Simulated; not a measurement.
# CH₆AlBO, SMILES BO[CH2][AlH2]: energies of removing a hydrogen

Program: the program's Python interface.

`ch6albo_bde.py`
```python
import dft


def energy_of(molecule, charge=0, unpaired=0):
    calc = (
        molecule.calculation()
        .basis(gaussian='cc-pVDZ')
        .functional('r2scan', dispersion='d4')
    )
    if charge:
        calc = calc.charge(charge)
    if unpaired:
        calc = calc.spin('collinear', total=unpaired)
    return calc.run(threads=1).report['free_energy_ev']

def without(molecule, index):
    rest = dft.Crystal.molecule()
    for i, site in enumerate(molecule.cartesian_sites):
        if i != index:
            rest = rest.atom(site.symbol, site.position_ang)
    return rest


def main() -> None:
    geometry_ang = [
        ('B', [-1.1143, 1.6648, -0.2028]),
        ('O', [-0.0413, 0.8191, -0.5493]),
        ('C', [-0.1356, -0.3082, 0.2716]),
        ('Al', [1.4934, -1.5024, -0.1679]),
        ('H', [-2.1907, 1.5915, -0.8005]),
        ('H', [-1.0294, 2.5682, 0.6014]),
        ('H', [-1.0096, -0.8927, 0.1194]),
        ('H', [0.0479, -0.0206, 1.3541]),
        ('H', [2.4529, -1.0836, -1.2709]),
        ('H', [1.6098, -2.8873, 0.6479]),
    ]
    ch6albo = dft.Crystal.molecule()
    for symbol, xyz in geometry_ang:
        ch6albo = ch6albo.atom(symbol, xyz)

    whole = energy_of(ch6albo, 0)
    hydrogen = energy_of(dft.Crystal.molecule().atom('H', (0, 0, 0)), 0, 1)
    print(f'E(molecule) = {whole:.5f} eV, E(H) = {hydrogen:.5f} eV')
    for index in [5, 7, 9]:
        radical = energy_of(without(ch6albo, index), 0, 1)
        print(f'H{index}: homolysis {(radical + hydrogen - whole):.3f} eV')
        anion = energy_of(without(ch6albo, index), -1)
        print(f'H{index}: loss of a proton {(anion - whole):.3f} eV')


if __name__ == '__main__':
    main()
```

```console
$ python ch6albo_bde.py
E(molecule) = -10450.72414 eV, E(H) = -13.58415 eV
H5: homolysis 4.378 eV
H5: loss of a proton 18.202 eV
H7: homolysis 4.108 eV
H7: loss of a proton 16.901 eV
H9: homolysis 3.559 eV
H9: loss of a proton 16.593 eV
```

Notes:
- These settings explore the input space; basis and method may be short of convergence.
- The geometry is a force-field or estimated start, not a minimum of this method, and the basis set is short of its limit. All parts are taken at fixed geometry, without zero-point energy.
- Anions want diffuse functions, which this basis lacks.
- Wall time of the script: 49 s on 1 thread of Arm Neoverse V1, with other jobs on the host, peak memory 0.25 GiB.
